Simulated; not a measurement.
# MnPbO3: a trial structure relaxed, part 4 of 4

Aim: relax MnPbO3 from this start, hexagonal perovskite (2H) type (P6_3/mmc, No. 194), and see where it ends.

DFT PBE, scalar-relativistic, plane waves, PAW.

## 5. Relaxing cell and atoms

Input file input.yaml:

```yaml
crystal:
  lattice:
    - [5.366620853, 0.0, 0.0]
    - [-2.6833104265, 4.6476299911, 0.0]
    - [0.0, 0.0, 6.0482068681]
  atoms:
    - { symbol: Mn, position: [0.3333333333, 0.6666666667, 0.75], spin: 5.0 }
    - { symbol: Mn, position: [0.6666666667, 0.3333333333, 0.25], spin: 5.0 }
    - { symbol: Pb, position: [0.0, 0.0, 0.5] }
    - { symbol: Pb, position: [0.0, 0.0, 0.0] }
    - { symbol: O, position: [0.171943813, 0.343887626, 0.25] }
    - { symbol: O, position: [0.828056187, 0.171943813, 0.75] }
    - { symbol: O, position: [0.828056187, 0.656112374, 0.75] }
    - { symbol: O, position: [0.171943813, 0.828056187, 0.25] }
    - { symbol: O, position: [0.656112374, 0.828056187, 0.25] }
    - { symbol: O, position: [0.343887626, 0.171943813, 0.75] }
basis:
  ecutwfc: 420
kpoints:
  mp_grid: { grid: [12, 12, 6] }
hamiltonian:
  xc: pbe
scf:
  occupations: { method: gaussian, width: 0.1 }
output:
  forces: true
  stress: true
  eigenvalues: true
  populations: true
magnetization:
  spin_polarized: true
relax:
  adjacent_minimum: "off"
  f_tol: 0.01
  max_steps: 80
  cell: { stress_tol: 0.05 }
```

Launch:

```
dft run input.yaml --threads 1 --pin off --max-ram 2560MiB --backend cpu --events-out ev --progress --plain --runs-dir out
```

What it wrote:

```text
Warning: RAYON_NUM_THREADS=1 ignored (pool sized by the plan → 1); use --threads N
Engine: dft, x86_64-unknown-linux-gnu
Pseudopotentials: kind: paw
Pseudopotential: Mn, paw, valence charge 15, recommended cutoff 420 eV (normal), Mn.paw
Pseudopotential: Pb, paw, valence charge 14, recommended cutoff 420 eV (normal), Pb.paw
Pseudopotential: O, paw, valence charge 6, recommended cutoff 420 eV (normal), O.paw
Functional definition: PBE
  parameter kappa = 0.804
  parameter beta = 0.06672455060314922
  exchange = pbe_x(kappa = kappa, mu = beta*pi^2/3)
  correlation = pbe_c(beta = beta)
Crystal: 10 atoms, lattice volume = 150.855 Å³
Basis set: ecut = 420 eV, 2967 PW (Γ), exchange–correlation on 72×72×90 points (8 copies of the dense FFT grid, shifted against one another)
Bands: 63, of which v1, the nominal top of the filled ones, is band 47 counted from 1 (46 counted from 0)
Symmetry: 24 space group operations
Space group: P63/mmc (ITA 194), of the structure as read, at distance tolerance 5.3e-5 Å
Magnetic group: BNS 194.263 (UNI 1493), of the structure as read, at distance tolerance 5.3e-5 Å
k-points: 76 of 864
Non-local potential: Mn, projectors of the file, l = 0: 3, l = 1: 2, l = 2: 3, l = 3: 1
Non-local potential: Pb, projectors of the file, l = 0: 2, l = 1: 2, l = 2: 2, l = 3: 2
Non-local potential: O, projectors of the file, l = 0: 2, l = 1: 2, l = 2: 1
PAW form: soft (Blöchl's): semilocal exchange-correlation on the pseudo side does not see the compensation charge
PAW one-centre angular grid: Mn, 590 points (default); XC on 64 Gauss nodes
PAW one-centre angular grid: Pb, 590 points (default); XC on 64 Gauss nodes
PAW one-centre angular grid: O, 110 points (default); XC on 64 Gauss nodes
Initial density: superposition of atomic densities (chi_scale 0.1, normalization cell, long waves kept (reshape's long-wave potential 0.05 eV rms))
Starting moments: Σ|m| = 10 μB on 2 of 10 sites
Initial wavefunctions: pseudopotential atomic-orbital guess
Functional: x = pbe(κ = 0.804, μ = 0.2195149727645171), c = pbe(β = 0.06672455060314922)
SCF iter   1: F=—  HF=-35006.112315 eV  |F-HF|=—  |Δ(HF+E_count)|=         —  Δρ=1.10e-1 (↑7.31e-2 ↓1.10e-1)  dr2=5.00e1  dr2_m=7.08e-1  M=8.551 μB ∫|m|=8.553 μB  β_m=0.30  ethr=3.10e-3  ⟨swp⟩=6.6  Hψ=37315  notcnv=0  defer=17
Mixer restart at iter 1: flushing history
preconditioner: auto → Kerker (q_TF=auto, 2.521 Å⁻¹)  [metal: Δε(μ)=0.001 eV  Ē_g=12.014 eV  σ=0.100 eV  W_gap=0.01  n_scr=40 (ndim 8)  ℏωp=26.7 eV  f_vac=0.000  D(μ)=21.31/eV (n_scr^D=338)]
spin=Collinear: Kerker preconditioning applied to the charge; magnetization (m = ρ↑ − ρ↓) channel mixes plain (no charge-response kernel on spin).
SCF iter   2: F=—  HF=-35003.214242 eV  |F-HF|=—  |Δ(HF+E_count)|=    2.90e0  Δρ=3.27e-2 (↑3.27e-2 ↓2.62e-2)  dr2=5.70e0  dr2_m=7.22e-2  M=9.866 μB ∫|m|=9.867 μB  β_m=0.34  ethr=3.10e-3  ⟨swp⟩=3.2  Hψ=20654  notcnv=0  defer=921
SCF iter   3: F=—  HF=-35002.249971 eV  |F-HF|=—  |Δ(HF+E_count)|=   9.64e-1  Δρ=1.83e-2 (↑1.83e-2 ↓1.54e-2)  dr2=1.73e0  dr2_m=3.50e-2  M=10.031 μB ∫|m|=10.037 μB  β_m=0.56  ethr=3.10e-3  ⟨swp⟩=2.3  Hψ=13733  notcnv=0  defer=1066
SCF iter   4: F=—  HF=-35001.848249 eV  |F-HF|=—  |Δ(HF+E_count)|=   4.02e-1  Δρ=6.74e-3 (↑4.82e-3 ↓6.74e-3)  dr2=1.70e-1  dr2_m=5.92e-3  M=10.058 μB ∫|m|=10.087 μB  β_m=0.68  ethr=1.84e-3  ⟨swp⟩=2.8  Hψ=15692  notcnv=0  defer=1051
SCF iter   5: F=—  HF=-35001.937026 eV  |F-HF|=—  |Δ(HF+E_count)|=         —  Δρ=4.91e-3 (↑2.78e-3 ↓4.91e-3)  dr2=7.50e-2  dr2_m=3.87e-3  M=10.057 μB ∫|m|=10.090 μB  β_m=0.68  ethr=1.81e-4  ⟨swp⟩=2.4  Hψ=15502  notcnv=0  defer=1016
Mixer restart at iter 5: flushing history
SCF iter   6: F=—  HF=-35001.948119 eV  |F-HF|=—  |Δ(HF+E_count)|=   1.11e-2  Δρ=1.99e-3 (↑1.99e-3 ↓1.63e-3)  dr2=1.29e-2  dr2_m=2.20e-3  M=10.056 μB ∫|m|=10.086 μB  β_m=0.78  ethr=7.98e-5  ⟨swp⟩=2.0  Hψ=17349  notcnv=0  defer=1016
SCF iter   7: F=—  HF=-35001.949656 eV  |F-HF|=—  |Δ(HF+E_count)|=   1.54e-3  Δρ=1.23e-3 (↑8.80e-4 ↓1.23e-3)  dr2=9.65e-3  dr2_m=1.73e-4  M=10.053 μB ∫|m|=10.081 μB  β_m=0.82  ethr=1.37e-5  ⟨swp⟩=2.0  Hψ=17812  notcnv=0  defer=1016
SCF iter   8: F=—  HF=-35001.950371 eV  |F-HF|=—  |Δ(HF+E_count)|=   7.16e-4  Δρ=5.44e-4 (↑3.66e-4 ↓5.44e-4)  dr2=1.27e-3  dr2_m=3.59e-5  M=10.052 μB ∫|m|=10.077 μB  β_m=0.91  ethr=1.03e-5  ⟨swp⟩=2.0  Hψ=13375  notcnv=0  defer=1016
SCF iter   9: F=—  HF=-35001.950858 eV  |F-HF|=—  |Δ(HF+E_count)|=   4.86e-4  Δρ=3.01e-4 (↑3.01e-4 ↓2.95e-4)  dr2=6.08e-4  dr2_m=1.66e-6  M=10.052 μB ∫|m|=10.076 μB  β_m=0.82  ethr=1.36e-6  ⟨swp⟩=2.0  Hψ=13126  notcnv=0  defer=1016
SCF iter  10: F=—  HF=-35001.950842 eV  |F-HF|=—  |Δ(HF+E_count)|=   1.56e-5  Δρ=1.24e-4 (↑1.24e-4 ↓7.55e-5)  dr2=3.84e-5  dr2_m=1.74e-6  M=10.052 μB ∫|m|=10.076 μB  β_m=0.91  ethr=6.47e-7  ⟨swp⟩=2.0  Hψ=12935  notcnv=0  defer=1016
SCF iter  11: F=—  HF=-35001.950849 eV  |F-HF|=—  |Δ(HF+E_count)|=   7.34e-6  Δρ=1.60e-5 (↑1.58e-5 ↓1.60e-5)  dr2=3.40e-6  dr2_m=3.85e-8  M=10.052 μB ∫|m|=10.076 μB  β_m=0.95  ethr=4.09e-8  ⟨swp⟩=2.0  Hψ=16398  notcnv=0  defer=1016
SCF iter  12: F=—  HF=-35001.950850 eV  |F-HF|=—  |Δ(HF+E_count)|=   2.48e-7  Δρ=4.76e-6 (↑4.63e-6 ↓4.76e-6)  dr2=2.69e-7  dr2_m=4.95e-10  M=10.052 μB ∫|m|=10.076 μB  β_m=0.98  ethr=3.62e-9  ⟨swp⟩=2.0  Hψ=13029  notcnv=0  defer=1016
SCF iter  13: F=-35001.950850 eV  HF=-35001.950850 eV  |F-HF|=5.42e-9  |Δ(HF+E_count)|=   1.76e-8  Δρ=2.59e-6 (↑1.25e-6 ↓2.59e-6)  dr2=2.43e-8  dr2_m=1.62e-9  M=10.052 μB ∫|m|=10.076 μB  ethr=1.06e-10  ⟨swp⟩=11.9  Hψ=56518  notcnv=0
SCF 1 converged in 13 iterations: F = -35001.950850 eV  dr2 = 2.43e-8
relax step   1: F+E_penalty+E_count = -35001.95084962 eV  Δ(F+E_penalty+E_count) = +0.000e0 eV  max|allowed force component| = 1.997e-2 eV/Å  Δτ_max = 0.0000 Å  P = +0.034 GPa  Ω = 150.855 Å³  (13 SCF iters, dr2 threshold 1.00e-7 eV, accepted)
[... 15 lines left out ...]
relax step   2: F+E_penalty+E_count = -35001.95157468 eV  Δ(F+E_penalty+E_count) = -7.251e-4 eV  max|allowed force component| = 1.262e-2 eV/Å  Δτ_max = 0.0022 Å  P = +0.037 GPa  Ω = 150.644 Å³  energy of the carried Pulay correction = +6.423e-4 eV  (7 SCF iters, dr2 threshold 5.52e-8 eV, accepted)
[... 12 lines left out ...]
relax step   3: F+E_penalty+E_count = -35001.95113414 eV  Δ(F+E_penalty+E_count) = +4.405e-4 eV  max|allowed force component| = 1.725e-3 eV/Å  Δτ_max = 0.0012 Å  P = -0.015 GPa  Ω = 150.804 Å³  energy of the carried Pulay correction = +1.532e-4 eV  (7 SCF iters, dr2 threshold 9.95e-9 eV, accepted)
[... 11 lines left out ...]
relax step   4: F+E_penalty+E_count = -35001.95091885 eV  Δ(F+E_penalty+E_count) = +2.153e-4 eV  max|allowed force component| = 1.746e-3 eV/Å  Δτ_max = 0.0000 Å  P = -0.017 GPa  Ω = 150.804 Å³  stress off target by 8.63e-2 GPa  SCF on the basis re-selected at this cell (its energy is not comparable with the rows above)  (6 SCF iters)
[... 11 lines left out ...]
relax step   5: F+E_penalty+E_count = -35001.95098052 eV  Δ(F+E_penalty+E_count) = -6.167e-5 eV  max|allowed force component| = 7.701e-4 eV/Å  Δτ_max = 0.0002 Å  P = +0.005 GPa  Ω = 150.781 Å³  energy of the carried Pulay correction = +3.284e-5 eV  (5 SCF iters, dr2 threshold 1.86e-8 eV, accepted)
[... 9 lines left out ...]
relax step   6: F+E_penalty+E_count = -35001.95093914 eV  Δ(F+E_penalty+E_count) = +4.138e-5 eV  max|allowed force component| = 7.763e-4 eV/Å  Δτ_max = 0.0000 Å  P = +0.005 GPa  Ω = 150.781 Å³  stress off target by 5.17e-3 GPa  SCF on the basis re-selected at this cell (its energy is not comparable with the rows above)  (5 SCF iters)
basis re-selected at this cell: Δ(F+E_penalty+E_count) = +4.138e-5 eV, ΔP = +0.000 GPa vs the last step (what re-selecting the basis moved, of the pressure what is left beyond the Pulay correction that the steps carried, after the strain that the cell walked since its last selection, with what the two solves' SCF thresholds leave and, on support functions, any second-order correction that the steps lacked; it is no measure of the basis error at this ecutwfc). This SCF's stress stands 5.17e-3 GPa from its target on what of the cell is left free (relax.cell.stress_tol is 5.00e-2 GPa) and its largest allowed force component is 7.76e-4 eV/Å (relax.f_tol is 1.00e-2 eV/Å): within both
an SCF from antiferromagnetic starting moments (-5.00, 5.00, 0.00, 0.00, 0.00, 0.00, 0.00, 0.00, 0.00, 0.00 Bohr magnetons, atom by atom) was not made, so that it is not known whether that order lies lower: the deck asks for what bars it, or types moments that do (magnetization.spin_polarized, in the input reference, names some of the keys), or the run goes by scf.lower_state_search: light, the default, which as a rule tries one only behind a close that has lost an order of both signs, or on which an open d or half-filled 4f shell of a PAW file has lost a moment that was set nearer to Hund's than to what is left; or, under a Hubbard U, one that names an f shell that the input leaves bare beside given moments, or a larger moment for a shell of low spin that is given one. standard, with a start from the atoms, tries one behind each close (in a relaxation, ahead of its steps or at their end). To set out from that order, type those moments (crystal.atoms[].spin; where shells were raised to Hund's moment, beside crystal.symmetry.detect: false) under scf.lower_state_search: light. The bands of the close that named these starting moments, or of the one ahead of a search that led to it (under cold or Methfessel-Paxton smearing those of the Gaussian ahead of it) read a cost of +4.56 meV for the turn to them, carried on from a small turn (+4.56 by the pairs of d shells alone)
SCF converged after 5 iterations
Magnetization: 10.0525 μB (52.0263 up, 41.9737 down)
Absolute magnetization: 10.0769 μB (∫|ρ↑−ρ↓|, with the PAW one-centre terms)
Spin contamination: 0.0320 ħ² per cell (⟨S²⟩ above its minimum at these occupations)
Per-site moments (μB) at R_I (Å): [(4.544205374733986, 1.1065589202125559), (4.544205374733987, 1.1065589202125559), (0.0013258162926350074, 0.9078814591332309), (0.0013258162926349357, 0.9078814591332307), (0.058958352700788925, 0.9078814591332309), (0.058958352700790674, 0.9078814591332307), (0.05895835270079019, 0.9078814591332309), (0.05895835270079035, 0.9078814591332309), (0.05895835270079117, 0.9078814591332309), (0.05895835270079141, 0.9078814591332309)]
Free energy (F): -35001.950939 eV
Harris-Foulkes:  -35001.950939 eV  (|F-HF|=5.82e-11)
Internal energy: -35001.945663 eV  (E = F + TS)
E sigma→0 (E₀):  -35001.948301 eV
Entropy (-TS):   -0.005276 eV (-0.528 meV/atom)
Fermi energy:    8.200266 eV
--- Per-component energies (eV) ---
  E_band       = -800.163883
  E_kinetic    = 2214.634913
  E_local      = -8923.175609  (includes V_loc(G=0)·N_el)
  E_nonlocal   = 1510.126592
  E_hartree    = 3517.195102
  E_xc         = -1091.167024
  E_vxc        = -1094.919035  (∫ρ·V_xc dr)
  E_paw        = -24397.230704  (= ΣΔE_a)
  E_vpaw       = -1541.234623  (= ΣTr[D̂ρ^β])
  E_aug_tail   = 0.013941  (compensation charges beyond the density's cutoff)
  E_ewald      = -7832.342875
  E_smearing   = -0.005276  (= −TS)
  E_closure    = -0.000000  (closes the sum)
  Σ components = -35001.950939   (vs F -35001.950939, Δ=0.00e0)
--- Forces (eV/Å), atoms counted from 1 ---
  atom   1  Mn    -0.00000000     0.00000000     0.00000000
  atom   2  Mn     0.00000000    -0.00000000     0.00000000
  atom   3  Pb    -0.00000000    -0.00000000     0.00000000
  atom   4  Pb     0.00000000    -0.00000000    -0.00000000
  atom   5  O      0.00000000     0.00077629     0.00000000
  atom   6  O     -0.00067229     0.00038814     0.00000000
  atom   7  O      0.00000000    -0.00077629     0.00000000
  atom   8  O      0.00067229    -0.00038814     0.00000000
  atom   9  O     -0.00067229    -0.00038814     0.00000000
  atom  10  O      0.00067229     0.00038814     0.00000000
  max |Σ_I F_I| component: 1.08e-19 eV/Å
--- Stress (GPa, compression-positive) ---
        0.005166      -0.000000       0.000000
        0.000000       0.005166       0.000000
        0.000000       0.000000       0.004326
  P = ⅓ Tr σ = 0.0049 GPa (0.049 kbar)
--- Band table (eV; the first three rows and the last of 152) ---
  k-point 0 ↑: bands = ["-74.2313", "-74.2313", "-43.1465", "-43.1461", "-42.8847", "-42.8847", "-42.8845", "-42.8845", "-10.6407", "-10.1963", "-10.1963", "-9.5202", "-8.6326", "-8.6326", "-8.0509", "-7.9144", "-7.9144", "-7.9140", "-7.9140", "-7.7040", "-7.7040", "-7.4264", "-5.7603", "-5.7603", "-0.0662", "0.9506", "2.9967", "4.2575", "4.2575", "4.3431", "4.3431", "4.6682", "4.6682", "4.7516", "4.7971", "4.7971", "4.8751", "5.0837", "5.0837", "5.1183", "5.1183", "5.1308", "5.1308", "5.2931", "6.8980", "6.8980", "7.0770", "7.2209", "7.4627", "7.4919", "7.4919", "8.1464", "8.1464", "9.3482", "10.1638", "10.9508", "13.1808", "13.8946", "13.8946", "14.3595", "15.9354", "15.9354", "15.9621"]
[... 3 lines left out ...]
--- Relaxed structure (4 steps of the walk, 4 accepted, 2 SCFs on fresh bases) ---
  F+E_penalty+E_count = -35001.95093914 eV   max|allowed force component| = 7.763e-4 eV/Å   (the final SCF, on the basis selected at the relaxed cell)
  cell:  # Å, volume = 150.7814 Å³
    - [5.364194825109968, 0.0, 0.0]
    - [-2.682097412554984, 4.645528989394257, 0.0]
    - [0.0, 0.0, 6.050733554997075]
  atoms:
    - { symbol: Mn, position: [0.3333333333333333, 0.6666666666666667, 0.7500000000000001] }
    - { symbol: Mn, position: [0.6666666666666667, 0.3333333333333333, 0.25] }
    - { symbol: Pb, position: [-1.570457227611779e-20, -2.3328065585097876e-20, 0.5] }
    - { symbol: Pb, position: [-1.5704572276117787e-20, -2.3328065585097873e-20, 0.0] }
    - { symbol: O, position: [0.17206924434366902, 0.34413848868733804, 0.25] }
    - { symbol: O, position: [0.827930755656331, 0.17206924434366902, 0.7500000000000001] }
    - { symbol: O, position: [0.827930755656331, 0.6558615113126618, 0.7500000000000001] }
    - { symbol: O, position: [0.17206924434366905, 0.827930755656331, 0.25] }
    - { symbol: O, position: [0.6558615113126619, 0.827930755656331, 0.25] }
    - { symbol: O, position: [0.34413848868733804, 0.17206924434366902, 0.7500000000000001] }
--- Löwdin populations: 10 sites ---
  site symbol       q [e]    m [muB]
     0     Mn     13.6667     4.8102
     1     Mn     13.6667     4.8102
     2     Pb     12.7210    -0.0002
     3     Pb     12.7210    -0.0002
     4      O      6.7744     0.0669
     5      O      6.7744     0.0669
     6      O      6.7744     0.0669
     7      O      6.7744     0.0669
     8      O      6.7744     0.0669
     9      O      6.7744     0.0669
  spilling = 0.006149 (of n_electrons = 94.000000)
```

Run time: 8.1 min. Hardware: 1 thread of Oxide Virtual Turin-like (Zen 5), shared host; peak memory 1.2 GiB.

Relaxation path:

| step | energy from step 1 (eV/cell) | largest force component (eV/Å) | pressure (GPa) | volume (Å³) |
| --- | --- | --- | --- | --- |
| 1 | 0.0000 | 0.0200 | 0.03 | 150.85 |
| 2 | -0.0007 | 0.0126 | 0.04 | 150.64 |
| 3 | -0.0003 | 0.0017 | -0.02 | 150.80 |
| 4 | -0.0001 | 0.0017 | -0.02 | 150.80 |
| 5 | -0.0001 | 0.0008 | 0.00 | 150.78 |
| 6 | -0.0001 | 0.0008 | 0.00 | 150.78 |

Step 1 is the start. Steps 4, 6 each repeat the geometry before them on a plane-wave basis chosen anew, so the energy can jump there without any move.

|  | before | after | change |
| --- | --- | --- | --- |
| a (Å) | 5.367 | 5.364 | 0.0 % |
| b (Å) | 5.367 | 5.364 | 0.0 % |
| c (Å) | 6.048 | 6.051 | 0.0 % |
| volume (Å³/atom) | 15.09 | 15.08 | 0.0 % |
| shortest distance (Å) | 2.200 | 2.201 | 0.0 % |
| space group (0.01 Å) | P6_3/mmc | P6_3/mmc | same |

Forces and stress were held to the start's 24 operations: a distortion of lower symmetry was not tested.

Per atom:

```tsv
atom	moment in the atom's sphere (μB)	Löwdin electrons
Mn1	4.54	13.67
Mn2	4.54	13.67
Pb3	0.00	12.72
Pb4	0.00	12.72
O5	0.06	6.77
O6	0.06	6.77
O7	0.06	6.77
O8	0.06	6.77
O9	0.06	6.77
O10	0.06	6.77
```

The Löwdin counts miss 0.58 of the 94 electrons, which the atomic orbitals do not span, so they are no charges.

## 6. Results

This closing draws on all 4 parts. Changes of volume or cell count from the first structure of part 1.

Formation energies count from the elements, computed with the same settings in runs not shown here.

| quantity | value |
| --- | --- |
| cell | a = 5.364 Å, b = 5.364 Å, c = 6.051 Å, α = 90.00°, β = 90.00°, γ = 120.00° |
| space group | P6_3/mmc (No. 194) |
| volume | 15.08 Å³/atom |
| gap on the mesh | none (metal) |
| formation energy from the elements | -0.159 eV/atom |
| largest moment | 4.54 μB |

In words: The space group stayed P6_3/mmc, and from the first guess the volume went from 16.01 to 15.08 Å³/atom. With -0.16 eV/atom it lies under the elements, which doesn't yet make it stable against other compounds of them. The runs treat Pb without spin-orbit coupling.

No U or exact exchange acts on the open 3d shell; in such an oxide or halide a metallic result can be the functional's failure.
